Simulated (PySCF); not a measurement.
# C6H13ClO2S: vibronic structure

Aim: compute the vibronic structure of C6H13ClO2S (`CC(C)C(C)(C)S(=O)(=O)Cl`).

Programs: PySCF 2.14.0, with routines of our own; each step states its level. All values are computed. Atoms count from 0.

### 1 The starting structure

23 atoms, charge 0, multiplicity 1; geometry from: GFN2-xTB.

### 2 Vibronic structure: TDDFT PBE0/def2-SV(P)

What the job is given:

```
{"job": {"kind": "vib", "xc": "PBE0", "basis": "def2-SV(P)", "tda": false}, "charge": 0, "multiplicity": 1}
C      1.697082    -0.938518     0.836949
C      0.904502     0.257005     0.296204
C      1.615317     0.817243    -0.935506
C     -0.553482    -0.118223     0.032311
C     -1.239338    -0.759408     1.220267
C     -0.824431    -0.865331    -1.258117
S     -1.523947     1.437395    -0.228515
O     -2.921870     1.139529    -0.258242
O     -1.009333     2.265651    -1.273771
Cl    -1.216810     2.478204     1.504989
H      1.676516    -1.766343     0.132310
H      2.732935    -0.644122     0.980767
H      1.308810    -1.278643     1.791619
H      0.896260     1.032885     1.070365
H      1.034632     1.609903    -1.395833
H      1.796126     0.035657    -1.669593
H      2.577436     1.228751    -0.640207
H     -0.978655    -0.246269     2.143230
H     -0.961392    -1.807515     1.306621
H     -2.317501    -0.700317     1.087060
H     -1.888256    -1.079577    -1.337550
H     -0.533393    -0.265349    -2.116328
H     -0.275961    -1.805625    -1.278950
```

Level: TDDFT PBE0/def2-SV(P) vertical-gradient vibronic structure (displaced harmonic oscillators, Condon), gas phase.

On the command line:

```bash
> OMP_NUM_THREADS=1 python excited_run.py task.json out
```

This one command runs all jobs of the session in turn.

What it wrote:

```text
final grid: 86208 points
cycle   1  E = -1243.6516460249  dE =  1.937e+00  |g| = 1.175e+00  |ddm| = 5.051e+00
cycle   2  E = -1242.8864172509  dE =  7.652e-01  |g| = 2.323e+00  |ddm| = 3.714e+00
cycle   3  E = -1243.9174897884  dE = -1.031e+00  |g| = 2.197e-01  |ddm| = 2.793e+00
cycle   4  E = -1243.9285718295  dE = -1.108e-02  |g| = 8.591e-02  |ddm| = 4.113e-01
cycle   5  E = -1243.9303255275  dE = -1.754e-03  |g| = 2.155e-02  |ddm| = 1.196e-01
cycle   6  E = -1243.9304402011  dE = -1.147e-04  |g| = 3.638e-03  |ddm| = 3.414e-02
cycle   7  E = -1243.9304430622  dE = -2.861e-06  |g| = 1.365e-03  |ddm| = 5.049e-03
cycle   8  E = -1243.9304434208  dE = -3.586e-07  |g| = 5.847e-04  |ddm| = 2.103e-03
cycle   9  E = -1243.9304434836  dE = -6.277e-08  |g| = 1.987e-04  |ddm| = 7.899e-04
cycle  10  E = -1243.9304434913  dE = -7.727e-09  |g| = 5.181e-05  |ddm| = 2.588e-04
cycle  11  E = -1243.9304434918  dE = -5.148e-10  |g| = 2.777e-05  |ddm| = 1.093e-04
converged SCF energy = -1243.9304434918

Singlet excitations (eV, f): 5.994 (0.0048)  6.419 (0.0631)  6.581 (0.0064)  6.721 (0.0149)  7.513 (0.0079)  7.606 (0.0009)

State S1  5.9943 eV  f = 0.00477  H->L 0.79, H-1->L 0.16
  relaxed dipole 3.710 D, largest gradient of the excitation energy 0.1026 Eh/bohr
  mode    cm-1        S   lambda/meV  Raman
   14    324.5   32.5807    1311.0   1.000
   13    305.9    6.8991     261.6   0.188
    7    225.8    4.8109     134.7   0.071
   16    370.7    2.8333     130.2   0.113
   31   1138.0    0.9177     129.5   0.346
   19    517.6    1.7670     113.4   0.138
    5    189.8    3.5547      83.6   0.037
    3    138.3    3.9642      68.0   0.022
   32   1156.7    0.4042      58.0   0.158
   30   1110.3    0.4130      56.8   0.148
    4    187.5    2.0108      46.7   0.021
   18    485.7    0.7316      44.1   0.050
  reorganisation energy 2.6562 eV, total S 66.310, 0-0 3.3382 eV

State S2  6.4192 eV  f = 0.06306  H-1->L 0.76, H->L 0.13
  relaxed dipole 5.513 D, largest gradient of the excitation energy 0.0936 Eh/bohr
  mode    cm-1        S   lambda/meV  Raman
   14    324.5   23.6863     953.1   1.000
   13    305.9    9.2184     349.6   0.346
    7    225.8    9.1243     255.5   0.187
    5    189.8    6.9388     163.3   0.100
   16    370.7    3.2771     150.6   0.180
    3    138.3    7.4159     127.2   0.057
   31   1138.0    0.7909     111.6   0.411
   19    517.6    1.2372      79.4   0.133
    4    187.5    2.5368      59.0   0.036
   10    278.8    1.5421      53.3   0.048
   21    652.3    0.6093      49.3   0.104
   30   1110.3    0.3451      47.5   0.171
  reorganisation energy 2.6612 eV, total S 71.352, 0-0 3.7579 eV

State S4  6.7213 eV  f = 0.01486  H-3->L 0.90
  relaxed dipole 4.457 D, largest gradient of the excitation energy 0.1374 Eh/bohr
  mode    cm-1        S   lambda/meV  Raman
   14    324.5   48.9643    1970.3   1.000
   19    517.6    6.1472     394.5   0.319
   13    305.9    9.4458     358.2   0.171
    7    225.8    7.4962     209.9   0.074
   20    519.4    2.9190     188.0   0.153
   16    370.7    3.0307     139.3   0.081
   10    278.8    1.4868      51.4   0.022
   18    485.7    0.7483      45.1   0.034
    5    189.8    1.5323      36.1   0.011
   31   1138.0    0.2546      35.9   0.064
   15    341.3    0.7984      33.8   0.018
    4    187.5    1.1889      27.6   0.008
  reorganisation energy 3.6309 eV, total S 88.109, 0-0 3.0904 eV

State T1  5.3503 eV  f = 0.00000  H->L 0.73, H-1->L 0.20
  relaxed dipole 3.418 D, largest gradient of the excitation energy 0.1100 Eh/bohr
  mode    cm-1        S   lambda/meV  Raman
   14    324.5   29.8423    1200.8   1.000
   19    517.6    3.8431     246.6   0.328
   13    305.9    6.3138     239.4   0.188
    7    225.8    5.2133     146.0   0.085
   16    370.7    2.7830     127.9   0.122
    3    138.3    5.2149      89.4   0.032
   31   1138.0    0.5700      80.4   0.235
    5    189.8    3.3829      79.6   0.039
   10    278.8    1.8797      65.0   0.046
    8    245.4    1.8824      57.3   0.036
   11    293.8    1.2334      44.9   0.034
   18    485.7    0.7240      43.6   0.054
  reorganisation energy 2.6529 eV, total S 67.837, 0-0 2.6974 eV
```

Wall time 3.3 min (1 thread of AMD EPYC, shared host); peak memory 1.2 GiB.

Orbitals, density, ELF and potential are computed afterwards from the orbital file.

Frontier orbitals at PBE0/def2-SV(P), with the share of their density that lies nearest to each atom:

| orbital | energy (eV) | lies on |
| --- | --- | --- |
| HOMO | -8.61 | O7, O8 about 25 % each; Cl9 23 % |
| LUMO | -1.03 | Cl9 35 %; S6 33 %; C3 9 % |

ELF in a plane through or near 10 of the atoms.

Ten even steps from ' ' (0.00) to '@' (1.00):
```
                                                        
                                                        
                                                        
                  ....        ..                        
                --%%@@##    ::==--..                    
                ++@@@@@@::  --****----====..            
          ::====++@@@@@@::  --**----%%@@@@**            
        ==%%@@@@##--****..  ::====::@@@@@@--            
        ##@@@@@@@@::**%%==--==%%##++++==                
        ::**%%%%++++%%..::%%%%==++--  ..++##**==..      
                  ::++::..%%##**%%##==++%%%%%%**::      
            ..++**++%%@@**::::==##--++**++==%%##--      
          ==@@@@@@%%::++==    ::==::--==##%%%%**::      
          ==@@@@@@%%**@@@@::  ++####**--::==++--..      
            **%%**==##@@@@....%%==--%%==                
              ......**@@%%  ::%%%%%%%%**..              
                    ..::      --++**++--                
                                  ..                    
                                                        
                                                        
```
The map spans 11.3 Å across and 10.1 Å up, centred on the molecule. Atoms in the plane (x, y in Å): C0 (-1.8, 1.1), C1 (-0.8, -0.1), C4 (1.1, 1.5), S6 (1.7, -1.1), O7 (3.1, -0.7), O8 (1.3, -2.4), H11 (-2.8, 0.9), H12 (-1.4, 2.0), H14 (-0.8, -2.2), H16 (-2.4, -1.6).

log10 of the density (e/Å³) in the same plane.

Values, 10 rows by 14 columns:
```
-4.0 -4.0 -4.0 -4.0 -4.0 -4.0 -4.0 -4.0 -4.0 -4.0 -4.0 -4.0 -4.0 -4.0
-4.0 -4.0 -4.0 -4.0 -3.7 -3.4 -3.5 -3.2 -3.0 -3.4 -4.0 -4.0 -4.0 -4.0
-4.0 -4.0 -3.6 -2.7 -1.7 -1.1 -1.7 -1.4 -1.0 -1.6 -2.3 -3.4 -4.0 -4.0
-4.0 -3.8 -2.3 -1.3 -0.4  0.2 -0.9 -0.6  0.3 -0.1 -0.9 -2.5 -3.9 -4.0
-4.0 -3.5 -1.8 -0.4  0.2  0.2 -0.3 -0.3  0.0 -0.5 -1.1 -1.8 -2.9 -4.0
-4.0 -3.9 -2.5 -1.6 -1.0  0.0  0.5  0.0  0.0 -0.2  0.2 -0.2 -1.5 -3.7
-4.0 -4.0 -2.5 -1.1  0.2  0.3 -0.4 -1.1  0.0  0.8  0.1 -0.3 -1.6 -3.8
-4.0 -4.0 -2.9 -1.7 -0.9 -0.4 -0.3 -0.8  0.9  0.3 -1.3 -2.2 -3.2 -4.0
-4.0 -4.0 -4.0 -3.3 -2.6 -2.1 -2.0 -1.6 -0.7 -0.9 -2.2 -4.0 -4.0 -4.0
-4.0 -4.0 -4.0 -4.0 -4.0 -4.0 -4.0 -3.7 -3.1 -3.2 -4.0 -4.0 -4.0 -4.0
```
The map spans 11.3 Å across and 10.1 Å up, centred on the molecule. Atoms in the plane (x, y in Å): C0 (-1.8, 1.1), C1 (-0.8, -0.1), C4 (1.1, 1.5), S6 (1.7, -1.1), O7 (3.1, -0.7), O8 (1.3, -2.4), H11 (-2.8, 0.9), H12 (-1.4, 2.0), H14 (-0.8, -2.2), H16 (-2.4, -1.6).

On the surface of density 0.002 e/bohr³ the electrostatic potential runs from -1.44 V near O7 to 1.12 V near H22.

### 3 Vibronic structure: TDA PBE0/3-21G

The job, as its differences from that of step 2:

```diff
@@ -1,2 +1,2 @@
-{"job": {"kind": "vib", "xc": "PBE0", "basis": "def2-SV(P)", "tda": false}, "charge": 0, "multiplicity": 1}
+{"job": {"kind": "vib", "xc": "PBE0", "basis": "3-21G", "tda": true}, "charge": 0, "multiplicity": 1}
 C      1.697082    -0.938518     0.836949
```

With the program's defaults for keys left out, this is: TDA PBE0/3-21G vertical-gradient vibronic structure (displaced harmonic oscillators, Condon), gas phase.

What it wrote:

```text
final grid: 86208 points
cycle   1  E = -1237.7441735593  dE =  1.578e+00  |g| = 1.190e+00  |ddm| = 4.794e+00
cycle   2  E = -1237.0263099532  dE =  7.179e-01  |g| = 2.209e+00  |ddm| = 4.362e+00
cycle   3  E = -1238.0263390985  dE = -1.000e+00  |g| = 3.443e-01  |ddm| = 3.299e+00
cycle   4  E = -1238.0598661448  dE = -3.353e-02  |g| = 7.644e-02  |ddm| = 6.350e-01
cycle   5  E = -1238.0612256411  dE = -1.359e-03  |g| = 2.697e-02  |ddm| = 1.204e-01
cycle   6  E = -1238.0613609922  dE = -1.354e-04  |g| = 1.325e-02  |ddm| = 4.720e-02
cycle   7  E = -1238.0613937115  dE = -3.272e-05  |g| = 4.242e-03  |ddm| = 1.758e-02
cycle   8  E = -1238.0613979489  dE = -4.237e-06  |g| = 7.366e-04  |ddm| = 6.766e-03
cycle   9  E = -1238.0613981092  dE = -1.603e-07  |g| = 1.941e-04  |ddm| = 1.540e-03
cycle  10  E = -1238.0613981195  dE = -1.027e-08  |g| = 6.071e-05  |ddm| = 3.447e-04
cycle  11  E = -1238.0613981205  dE = -1.029e-09  |g| = 1.198e-05  |ddm| = 1.042e-04
cycle  12  E = -1238.0613981206  dE = -5.639e-11  |g| = 3.857e-06  |ddm| = 3.592e-05
converged SCF energy = -1238.0613981206

Singlet excitations (eV, f): 5.312 (0.0078)  5.648 (0.0681)  5.920 (0.0067)  6.210 (0.0033)  6.846 (0.0071)  7.148 (0.0032)

State S1  5.3120 eV  f = 0.00778  H->L 0.54, H-1->L 0.28, H-2->L 0.16
  relaxed dipole 5.692 D, largest gradient of the excitation energy 0.0904 Eh/bohr
  mode    cm-1        S   lambda/meV  Raman
   14    324.5   26.1598    1052.6   1.000
   13    305.9    7.0886     268.8   0.241
   31   1138.0    1.1307     159.5   0.531
   16    370.7    1.9985      91.8   0.100
    7    225.8    2.9828      83.5   0.055
    5    189.8    3.2001      75.3   0.042
   30   1110.3    0.5286      72.8   0.236
   32   1156.7    0.4851      69.6   0.236
    4    187.5    2.1264      49.4   0.027
   20    519.4    0.7448      48.0   0.073
    3    138.3    2.1957      37.7   0.015
   15    341.3    0.5260      22.3   0.022
  reorganisation energy 2.1810 eV, total S 52.183, 0-0 3.1310 eV

State S2  5.6479 eV  f = 0.06808  H-1->L 0.49, H->L 0.34
  relaxed dipole 6.504 D, largest gradient of the excitation energy 0.0840 Eh/bohr
  mode    cm-1        S   lambda/meV  Raman
   14    324.5   21.4046     861.3   1.000
   13    305.9    8.5964     326.0   0.357
    7    225.8    5.6023     156.9   0.127
   31   1138.0    0.7954     112.2   0.457
    3    138.3    5.6980      97.7   0.048
    5    189.8    3.3531      78.9   0.054
   16    370.7    1.5016      69.0   0.092
   21    652.3    0.7425      60.0   0.140
   30   1110.3    0.4139      57.0   0.226
   11    293.8    0.8397      30.6   0.032
   10    278.8    0.7887      27.3   0.027
    4    187.5    1.1085      25.8   0.017
  reorganisation energy 2.0679 eV, total S 54.112, 0-0 3.5800 eV

State T1  4.6694 eV  f = 0.00000  H->L 0.66, H-1->L 0.24
  relaxed dipole 5.044 D, largest gradient of the excitation energy 0.0950 Eh/bohr
  mode    cm-1        S   lambda/meV  Raman
   14    324.5   24.4112     982.3   1.000
   13    305.9    5.9124     224.2   0.215
    7    225.8    3.4635      97.0   0.069
   16    370.7    2.0405      93.8   0.109
   31   1138.0    0.6340      89.5   0.319
   11    293.8    2.3209      84.6   0.078
   19    517.6    1.2634      81.1   0.132
    3    138.3    4.3123      74.0   0.032
    8    245.4    2.3740      72.2   0.056
    5    189.8    2.3507      55.3   0.033
   30   1110.3    0.3205      44.1   0.154
   10    278.8    1.2085      41.8   0.037
  reorganisation energy 2.1222 eV, total S 54.741, 0-0 2.5473 eV
```

Run time: 70 s. Hardware: 1 thread of AMD EPYC, shared host; peak memory 1 GiB.

### 4 Outcome

```
                                                                                       quantity                      value
S1: vertical, reorganisation, 0-0, total S (step 2, TDDFT PBE0/def2-SV(P), modes from GFN2-xTB)  5.99, 2.66, 3.34 eV; 66.3
S2: vertical, reorganisation, 0-0, total S (step 2, TDDFT PBE0/def2-SV(P), modes from GFN2-xTB)  6.42, 2.66, 3.76 eV; 71.4
S4: vertical, reorganisation, 0-0, total S (step 2, TDDFT PBE0/def2-SV(P), modes from GFN2-xTB)  6.72, 3.63, 3.09 eV; 88.1
                                                          surface potential, least and greatest         -1.44 V and 1.12 V
       S1: vertical, reorganisation, 0-0, total S (step 3, TDA PBE0/3-21G, modes from GFN2-xTB)  5.31, 2.18, 3.13 eV; 52.2
       S2: vertical, reorganisation, 0-0, total S (step 3, TDA PBE0/3-21G, modes from GFN2-xTB)  5.65, 2.07, 3.58 eV; 54.1
       T1: vertical, reorganisation, 0-0, total S (step 3, TDA PBE0/3-21G, modes from GFN2-xTB)  4.67, 2.12, 2.55 eV; 54.7
```

What this shows: In steps 2, 3 the harmonic model is doubtful. Where the total S runs above about 15, the geometry moves far on excitation and the harmonic model is stretched, so its 0-0 value is in doubt. The vibronic model keeps the ground-state modes (from xTB) and shifts them along the gradient alone, so it can miss much of the relaxation that a full optimisation finds. By nearest atom (PBE0/def2-SV(P)), the HOMO sits on O7, O8 about 25 % each; Cl9 23 % and the LUMO on Cl9 35 %; S6 33 %.
